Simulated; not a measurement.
Predict the output of the script below (unnamed code's Python interface).

The script reads `cclfinn.xyz`:
```text
5

N    -1.20410    1.15840    1.22270
C    -0.53750    0.51210    0.61970
In    0.72380   -0.36010   -0.13480
F     0.08550   -1.84570    0.04440
Cl    0.98230    0.46160   -1.79350
```

The script, `opt.py`:
```python
import itertools
import logging
import sys

import dft as az
from ase.data import atomic_numbers, covalent_radii
import numpy as np

logging.basicConfig(stream=sys.stdout, format="%(name)s: %(message)s")
log = logging.getLogger("dft_job")
log.setLevel(logging.INFO)


def main() -> None:
    system = az.Crystal.molecule_from_extxyz("cclfinn.xyz")

    model = (
        system.calculation()
        .basis(gaussian="def2-SVP")
        .functional("b3lyp")
    )
    symbols = [site.symbol for site in system.cartesian_sites]
    start = np.array([site.position_ang for site in system.cartesian_sites], dtype=float)
    def progress(event):
        if event["event"] == "relax_step":
            row = event["data"]
            log.info(f"step {row['step']:3d}  E = {row['lagrangian_ev']:.6f} eV  largest force component {row['allowed_force_max_ev_ang']:.4f} eV/A")


    data = model.relax(force_tolerance=0.02).session().plan().execute(on_event=progress).report
    end = np.array(data["positions_ang"])

    log.info("reference energy %16.6f eV" % data["reference_energy_ev"])
    log.info("total energy     %16.6f eV" % data["free_energy_ev"])
    print("occupied orbitals outside the frozen core (up, down):", data["n_occupied"], " frozen:", data["n_frozen"], " virtual:", data["n_virtual"])

    radius = [covalent_radii[atomic_numbers[s]] for s in symbols]
    span = lambda where, i, j: np.linalg.norm(where[i] - where[j])
    bonded = [(i, j) for i, j in itertools.combinations(range(len(symbols)), 2) if min(span(start, i, j), span(end, i, j)) < 1.2 * (radius[i] + radius[j])]
    log.info("pair        before    after (A)")
    for i, j in bonded:
        print(f"{symbols[i]}{i}-{symbols[j]}{j}".ljust(10), f"{span(start, i, j):8.4f} {span(end, i, j):8.4f}")

    charges = data["charge_distribution"]
    dipole = np.array(charges["dipole_moment_e_ang"]) * 4.803205
    log.info("dipole (D): {:.3f} {:.3f} {:.3f}, length {:.3f}".format(*dipole, np.linalg.norm(dipole)))
    log.info("atom  Mulliken   Lowdin")
    for symbol, m, l in zip(symbols, charges["mulliken_charges_e"], charges["lowdin_charges_e"]):
        log.info(f"{symbol:4s} {m:9.3f} {l:8.3f}")
    with open("cclfinn_opt.xyz", "w") as handle:
        handle.write(f"{len(symbols)}\nrelaxed CClFInN\n")
        handle.writelines(f"{s:2s} {x:11.6f} {y:11.6f} {z:11.6f}\n" for s, (x, y, z) in zip(symbols, end))


if __name__ == "__main__":
    main()
```

`python opt.py` gives:
```text
dft_job: step   1  E = -22926.052243 eV  largest force component 18.1329 eV/A
dft_job: step   2  E = -22932.019930 eV  largest force component 7.4578 eV/A
dft_job: step   3  E = -22934.229467 eV  largest force component 2.5374 eV/A
dft_job: step   4  E = -22935.096357 eV  largest force component 0.9342 eV/A
dft_job: step   5  E = -22935.343105 eV  largest force component 0.6756 eV/A
dft_job: step   6  E = -22935.391323 eV  largest force component 0.5258 eV/A
dft_job: step   7  E = -22935.402787 eV  largest force component 1.3483 eV/A
dft_job: step   8  E = -22935.423146 eV  largest force component 0.1024 eV/A
dft_job: step   9  E = -22935.423661 eV  largest force component 0.0057 eV/A
dft_job: reference energy    -22935.423915 eV
dft_job: total energy        -22935.423915 eV
occupied orbitals outside the frozen core (up, down): [30, 30]  frozen: 0  virtual: [56, 56]
dft_job: pair        before    after (A)
N0-C1        1.1071   1.1618
C1-In2       1.7091   2.1074
In2-F3       1.6268   1.9484
In2-Cl4      1.8690   2.3259
dft_job: dipole (D): 0.812 0.023 -1.172, length 1.426
dft_job: atom  Mulliken   Lowdin
dft_job: N        0.076    0.142
dft_job: C       -0.245   -0.277
dft_job: In       0.773    0.087
dft_job: F       -0.402   -0.117
dft_job: Cl      -0.202    0.165
```

It writes `cclfinn_opt.xyz`:
```text
5
relaxed CClFInN
N    -1.411186    1.466344    1.662146
C    -0.790187    0.800494    0.940416
In    0.333232   -0.404500   -0.373689
F     0.439553   -2.319777   -0.032113
Cl    1.478588    0.383738   -2.238260
```

What to keep in mind:
- Total energies depend on the basis set; only differences at equal settings carry meaning.
- The end point is the stationary point reached from this start; no frequency run checks that it is a minimum, and the basis set is modest.
- def2 sets replace the cores of elements past krypton by effective core potentials.
- The Löwdin charges here are taken after orthogonalising the functions within each atom; they differ from plain Löwdin charges, and their signs can be unphysical.
- b3lyp holds the VWN-RPA fit, as in Gaussian; the form of ORCA and Turbomole is b3lyp5.
- Hardware and time: 44 s on 1 thread of Arm Neoverse V1, on a shared host, peak memory 0.26 GiB.
